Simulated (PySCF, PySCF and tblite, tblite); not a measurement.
# C₇H₉N: a path driven as pyramidal inversion, and NMR exchange, part 2 of 2

PySCF and tblite. Atoms count from 0.

## 10. Shieldings, start: PBE0/pcSseg-1 in tetrahydrofuran

What the job is given:

```
{"job": {"kind": "nmr", "xc": "PBE0", "basis": "pcSseg-1", "solvent": "tetrahydrofuran", "pop": false}, "charge": 0, "multiplicity": 1}
C      2.794465    -0.042773    -0.878977
C      1.917908    -0.207641    -0.080643
C      0.798891    -0.383461     0.830424
C      0.169411     0.961394     1.098341
C     -0.971994     1.328225     0.540009
C     -1.742714     0.434548    -0.391745
N     -0.993691    -0.717371    -0.864991
C     -0.251034    -1.334853     0.213215
H      3.585653     0.088791    -1.555131
H      1.177798    -0.809289     1.767703
H      0.715852     1.623623     1.755494
H     -1.415118     2.290558     0.753196
H     -2.091204     1.004956    -1.256661
H     -2.633686     0.062096     0.133740
H     -0.336832    -0.425246    -1.584008
H      0.236398    -2.234617    -0.170900
H     -0.967099    -1.626911     0.987100
```

The log of the run:

```text
coarse grid: 14248 points
cycle   1  E = -326.2910077347  dE =  1.210e+00  |g| = 4.242e-01  |ddm| = 3.866e+00
cycle   2  E = -326.3016120743  dE = -1.060e-02  |g| = 3.878e-01  |ddm| = 8.859e-01
cycle   3  E = -326.3369791542  dE = -3.537e-02  |g| = 7.320e-02  |ddm| = 4.180e-01
cycle   4  E = -326.3378345045  dE = -8.554e-04  |g| = 3.565e-02  |ddm| = 7.922e-02
cycle   5  E = -326.3381043585  dE = -2.699e-04  |g| = 1.343e-02  |ddm| = 3.410e-02
cycle   6  E = -326.3381436218  dE = -3.926e-05  |g| = 4.027e-03  |ddm| = 1.290e-02
cycle   7  E = -326.3381472897  dE = -3.668e-06  |g| = 4.280e-04  |ddm| = 3.524e-03
final grid: 137800 points
cycle   8  E = -326.3863465935  dE = -3.980e-05  |g| = 7.455e-03  |ddm| = 4.643e-02
cycle   9  E = -326.3863437564  dE =  2.837e-06  |g| = 8.337e-03  |ddm| = 1.590e-02
cycle  10  E = -326.3863609322  dE = -1.718e-05  |g| = 1.248e-03  |ddm| = 8.564e-03
cycle  11  E = -326.3863612568  dE = -3.246e-07  |g| = 4.585e-04  |ddm| = 1.145e-03
cycle  12  E = -326.3863613061  dE = -4.925e-08  |g| = 9.719e-05  |ddm| = 3.830e-04
cycle  13  E = -326.3863613082  dE = -2.184e-09  |g| = 3.007e-05  |ddm| = 1.136e-04
cycle  14  E = -326.3863613084  dE = -1.878e-10  |g| = 8.987e-06  |ddm| = 3.317e-05
converged SCF energy = -326.3863613084

GIAO shielding tensors (ppm)
atom      isotropic    diamagn.    paramagn.     s11        s22        s33       span
  0 C      110.083     257.123    -147.040     34.998     48.142    247.109    212.111
  1 C       94.198     266.567    -172.369    -10.356     -2.782    295.732    306.088
  2 C      159.524     244.840     -85.316    143.877    155.012    179.683     35.805
  3 C       53.467     253.666    -200.199    -60.014     62.208    158.206    218.221
  4 C       48.123     255.590    -207.467    -70.685     50.209    164.846    235.531
  5 C      137.480     243.410    -105.930    121.683    134.647    156.110     34.427
  6 N      233.756     322.066     -88.310    198.216    228.543    274.509     76.292
  7 C      134.897     243.676    -108.780    122.625    136.042    146.023     23.398
  8 H       29.785      34.380      -4.595     24.385     24.740     40.229     15.844
  9 H       28.872      28.331       0.540     24.251     26.837     35.527     11.276
 10 H       25.426      30.544      -5.118     23.218     25.939     27.121      3.903
 11 H       25.528      30.186      -4.659     23.998     25.595     26.990      2.992
 12 H       28.247      28.237       0.009     23.777     26.585     34.378     10.601
 13 H       28.133      27.796       0.336     23.391     26.889     34.118     10.727
 14 H       30.139      33.429      -3.291     22.815     28.588     39.013     16.197
 15 H       28.403      28.946      -0.543     23.661     27.506     34.042     10.381
 16 H       28.639      29.638      -0.998     24.145     27.610     34.163     10.019
```

Wall time 25 s (1 thread of AMD EPYC 7B13, shared host); peak memory 0.93 GiB.

In short: HOMO -6.52 eV, LUMO 0.25 eV; dipole 0.99 D.

## 11. Single-point energy, saddle of leg 1: PBE0/pcSseg-1 in tetrahydrofuran

What the job is given:

```
{"job": {"kind": "sp", "xc": "PBE0", "basis": "pcSseg-1", "solvent": "tetrahydrofuran", "pop": false}, "charge": 0, "multiplicity": 1}
C      2.818920     0.046254    -0.937590
C      1.932626    -0.150768    -0.157732
C      0.836481    -0.376493     0.767573
C      0.171396     0.937578     1.085185
C     -0.947798     1.327654     0.497853
C     -1.675945     0.507190    -0.525696
N     -0.939513    -0.665785    -0.877567
C     -0.211252    -1.333210     0.149015
H      3.603280     0.212200    -1.613929
H      1.244101    -0.818415     1.685706
H      0.666215     1.562726     1.815443
H     -1.413337     2.268313     0.756878
H     -1.844519     1.114542    -1.420778
H     -2.676458     0.259831    -0.109575
H     -0.959869    -1.018383    -1.810423
H      0.281444    -2.214229    -0.264802
H     -0.885772    -1.659006     0.960440
```

The log of the run:

```text
coarse grid: 14248 points
cycle   1  E = -326.2800125695  dE =  1.261e+00  |g| = 4.360e-01  |ddm| = 3.903e+00
cycle   2  E = -326.2849283001  dE = -4.916e-03  |g| = 4.329e-01  |ddm| = 9.471e-01
cycle   3  E = -326.3288852519  dE = -4.396e-02  |g| = 6.475e-02  |ddm| = 4.892e-01
cycle   4  E = -326.3296121415  dE = -7.269e-04  |g| = 2.503e-02  |ddm| = 7.917e-02
cycle   5  E = -326.3297416296  dE = -1.295e-04  |g| = 8.455e-03  |ddm| = 2.720e-02
cycle   6  E = -326.3297541768  dE = -1.255e-05  |g| = 4.274e-03  |ddm| = 9.592e-03
cycle   7  E = -326.3297586010  dE = -4.424e-06  |g| = 4.377e-04  |ddm| = 3.021e-03
final grid: 137800 points
cycle   8  E = -326.3781758382  dE = -3.796e-05  |g| = 7.442e-03  |ddm| = 4.459e-02
cycle   9  E = -326.3781720775  dE =  3.761e-06  |g| = 8.596e-03  |ddm| = 1.746e-02
cycle  10  E = -326.3781900809  dE = -1.800e-05  |g| = 1.146e-03  |ddm| = 9.607e-03
cycle  11  E = -326.3781903446  dE = -2.637e-07  |g| = 4.301e-04  |ddm| = 1.116e-03
cycle  12  E = -326.3781903864  dE = -4.185e-08  |g| = 1.213e-04  |ddm| = 3.699e-04
cycle  13  E = -326.3781903898  dE = -3.357e-09  |g| = 3.093e-05  |ddm| = 1.204e-04
cycle  14  E = -326.3781903900  dE = -1.877e-10  |g| = 8.182e-06  |ddm| = 3.680e-05
converged SCF energy = -326.3781903900
```

Run time: 12 s. Hardware: 1 thread of AMD EPYC 7B13, shared host; peak memory 0.69 GiB.

In short: HOMO -5.82 eV, LUMO 0.37 eV; dipole 1.27 D.

## 12. Shieldings, end: PBE0/pcSseg-1 in tetrahydrofuran

What the job is given:

```
{"job": {"kind": "nmr", "xc": "PBE0", "basis": "pcSseg-1", "solvent": "tetrahydrofuran", "pop": false}, "charge": 0, "multiplicity": 1}
C      2.929193     0.043519    -0.744232
C      1.981282    -0.151214    -0.040903
C      0.825619    -0.366825     0.814937
C      0.189370     0.962445     1.121490
C     -0.937602     1.350256     0.550476
C     -1.683833     0.504432    -0.434522
N     -0.842881    -0.562985    -0.935420
C     -0.195649    -1.291930     0.133228
H      3.758418     0.206529    -1.365411
H      1.171373    -0.834262     1.746433
H      0.716848     1.598146     1.818201
H     -1.387940     2.303320     0.788466
H     -1.997944     1.119542    -1.283791
H     -2.603911     0.130160     0.061170
H     -1.375965    -1.186625    -1.531274
H      0.315389    -2.159109    -0.291552
H     -0.911721    -1.646973     0.898664
```

The log of the run:

```text
coarse grid: 14248 points
cycle   1  E = -326.2876301920  dE =  1.225e+00  |g| = 4.315e-01  |ddm| = 3.888e+00
cycle   2  E = -326.2951732927  dE = -7.543e-03  |g| = 4.123e-01  |ddm| = 9.214e-01
cycle   3  E = -326.3356596633  dE = -4.049e-02  |g| = 6.679e-02  |ddm| = 4.610e-01
cycle   4  E = -326.3364263940  dE = -7.667e-04  |g| = 2.557e-02  |ddm| = 7.417e-02
cycle   5  E = -326.3365584581  dE = -1.321e-04  |g| = 9.009e-03  |ddm| = 2.623e-02
cycle   6  E = -326.3365728356  dE = -1.438e-05  |g| = 4.615e-03  |ddm| = 1.004e-02
cycle   7  E = -326.3365779568  dE = -5.121e-06  |g| = 4.748e-04  |ddm| = 3.307e-03
final grid: 137800 points
cycle   8  E = -326.3849968901  dE = -3.866e-05  |g| = 7.476e-03  |ddm| = 4.541e-02
cycle   9  E = -326.3849930153  dE =  3.875e-06  |g| = 8.646e-03  |ddm| = 1.738e-02
cycle  10  E = -326.3850113466  dE = -1.833e-05  |g| = 1.123e-03  |ddm| = 9.626e-03
cycle  11  E = -326.3850115919  dE = -2.453e-07  |g| = 4.544e-04  |ddm| = 1.128e-03
cycle  12  E = -326.3850116392  dE = -4.729e-08  |g| = 1.168e-04  |ddm| = 3.792e-04
cycle  13  E = -326.3850116423  dE = -3.082e-09  |g| = 3.227e-05  |ddm| = 1.154e-04
cycle  14  E = -326.3850116425  dE = -2.104e-10  |g| = 8.534e-06  |ddm| = 3.491e-05
converged SCF energy = -326.3850116425

GIAO shielding tensors (ppm)
atom      isotropic    diamagn.    paramagn.     s11        s22        s33       span
  0 C      111.455     257.185    -145.730     38.167     49.452    246.746    208.579
  1 C       93.611     264.379    -170.768    -10.480     -5.192    296.503    306.983
  2 C      157.265     241.935     -84.669    146.002    153.878    171.917     25.915
  3 C       54.429     253.449    -199.020    -57.790     61.927    159.149    216.938
  4 C       50.150     253.872    -203.722    -64.785     53.526    161.709    226.495
  5 C      137.474     243.581    -106.108    115.854    141.472    155.095     39.241
  6 N      225.559     318.973     -93.414    204.676    211.970    260.031     55.355
  7 C      134.585     244.025    -109.440    116.160    140.331    147.264     31.104
  8 H       29.814      34.309      -4.495     24.438     24.769     40.234     15.796
  9 H       28.681      27.770       0.910     24.298     26.601     35.143     10.845
 10 H       25.555      30.038      -4.483     23.388     26.099     27.179      3.791
 11 H       25.521      29.527      -4.006     23.845     25.659     27.058      3.213
 12 H       28.053      27.940       0.113     23.756     26.069     34.334     10.579
 13 H       28.001      27.690       0.311     23.316     26.528     34.160     10.844
 14 H       30.462      30.858      -0.396     21.367     28.559     41.460     20.093
 15 H       28.402      28.960      -0.558     24.699     27.063     33.444      8.746
 16 H       28.637      29.586      -0.949     23.778     27.532     34.600     10.822
```

It took 23 s on 1 thread of AMD EPYC 7B13, shared host; peak memory 0.96 GiB.

Key values: HOMO -6.47 eV, LUMO 0.31 eV; dipole 2.31 D.

## 13. Second level: PBE0/pcSseg-1 + D3(BJ), IEF-PCM tetrahydrofuran

What the job is given:

```
{"job": {"smiles": "C#CC1C=CCNC1", "charge": 0, "mult": 1, "motion": "inversion", "what": "nitrogen in a ring", "atoms": [6], "drives": [{"terms": [["t", [14, 5, 7, 6], 0.3333333333333333], ["t", [5, 7, 14, 6], 0.3333333333333333], ["t", [7, 14, 5, 6], 0.3333333333333333]], "neg": true, "n": 8}], "study": "path", "level": {"kind": "nmr", "xc": "PBE0", "basis": "pcSseg-1", "wide": true, "solvent": "tetrahydrofuran"}, "fields": [250, 500, 900], "first": 5, "seed": 790, "kind": "pathvar"}, "charge": 0, "multiplicity": 1}
C      2.794465    -0.042773    -0.878977
C      1.917908    -0.207641    -0.080643
C      0.798891    -0.383461     0.830424
C      0.169411     0.961394     1.098341
C     -0.971994     1.328225     0.540009
C     -1.742714     0.434548    -0.391745
N     -0.993691    -0.717371    -0.864991
C     -0.251034    -1.334853     0.213215
H      3.585653     0.088791    -1.555131
H      1.177798    -0.809289     1.767703
H      0.715852     1.623623     1.755494
H     -1.415118     2.290558     0.753196
H     -2.091204     1.004956    -1.256661
H     -2.633686     0.062096     0.133740
H     -0.336832    -0.425246    -1.584008
H      0.236398    -2.234617    -0.170900
H     -0.967099    -1.626911     0.987100
```

The log of the run:

```text
stationary points (kcal/mol above the start)
  n  kind          group   xTB      DFT    lowest mode
  0  minimum      C1       0.00     0.00      69.7
  1  saddle       C1       6.86     5.28    -642.5
  2  minimum      C1       2.73     1.03      72.3

GFN2-xTB energies: T/K, barrier G, reaction G (kcal/mol), k forward, k back (1/s)
 150.00     5.49     2.38   3.14e+04    9.1e+07
 200.00     5.47     2.37   4.36e+06    1.7e+09
 250.00     5.46     2.36   8.85e+07   1.03e+10
 298.15     5.44     2.35   6.35e+08   3.37e+10
 350.00     5.44     2.34   2.95e+09   8.55e+10
 400.00     5.43     2.33   8.97e+09   1.69e+11
 500.00     5.45     2.31   4.33e+10   4.44e+11

PBE0/pcSseg-1 + D3(BJ) energies: T/K, barrier G, reaction G (kcal/mol), k forward, k back (1/s)
 150.00     3.55     1.63   2.09e+07   4.93e+09
 200.00     3.54     1.62   5.71e+08   3.39e+10
 250.00     3.52     1.61   4.37e+09   1.13e+11
 298.15     3.51     1.61   1.67e+10   2.51e+11
 350.00     3.50     1.60   4.78e+10   4.73e+11
 400.00     3.50     1.59   1.03e+11   7.54e+11
 500.00     3.51     1.56   3.04e+11   1.47e+12

PBE0/pcSseg-1 + D3(BJ), IEF-PCM tetrahydrofuran energies: T/K, barrier G, reaction G (kcal/mol), k forward, k back (1/s)
 150.00     3.92     0.67   6.12e+06   5.87e+07
 200.00     3.90     0.67   2.28e+08   1.22e+09
 250.00     3.88     0.66   2.09e+09    7.9e+09
 298.15     3.87     0.65   9.02e+09    2.7e+10
 350.00     3.86     0.64   2.82e+10   7.09e+10
 400.00     3.86     0.63   6.48e+10   1.43e+11
 500.00     3.88     0.61   2.11e+11   3.89e+11
```

It took 2.4 min on 1 thread of AMD EPYC 7B13, shared host; peak memory 0.96 GiB. This counts the runs that the step sums up.

Barriers by level (kcal/mol; entropies in cal/(mol K)). Zero-point and thermal terms come from xTB in every row. ΔG‡ leaves symmetry out; the rate counts one path; effective ΔG‡, where given, is the barrier that would give that rate by Eyring's equation alone:

| level | ΔE‡ | with zero-point | ΔH‡ | ΔS‡ | ΔG‡ (298 K) | ΔE of reaction | k at 298 K (1/s) | effective ΔG‡ |
| --- | --- | --- | --- | --- | --- | --- | --- | --- |
| GFN2-xTB | 6.86 | 5.51 | 5.52 | 0.3 | 5.44 | 2.73 | 6.4e+08 | 5.44 |
| PBE0/pcSseg-1 + D3(BJ) | 4.92 | 3.58 | 3.59 | 0.3 | 3.51 | 1.98 | 1.7e+10 | 3.51 |
| PBE0/pcSseg-1 + D3(BJ), IEF-PCM tetrahydrofuran | 5.28 | 3.94 | 3.95 | 0.3 | 3.87 | 1.03 | 9e+09 | 3.87 |

## 14. Summary of results

What follows sums up all 2 parts.

```
                        quantity                             value
barrier (PBE0/pcSseg-1 + D3(BJ))  ΔE‡ 4.9, ΔG‡(298 K) 3.5 kcal/mol
              barrier (GFN2-xTB)                  ΔE‡ 6.9 kcal/mol
                   rate at 298 K                       1.7e+10 s⁻¹
                 end of the path       2.0 kcal/mol from the start
```

In words: DFT puts the top 4.9 kcal/mol above the start (xTB: 6.9); the rate from the DFT barrier is 1.7e+10 s⁻¹ at 298 K. An error of 1.4 kcal/mol changes that rate tenfold. PBE0/pcSseg-1 + D3(BJ), IEF-PCM tetrahydrofuran moves the barrier from 4.9 to 5.3 kcal/mol.
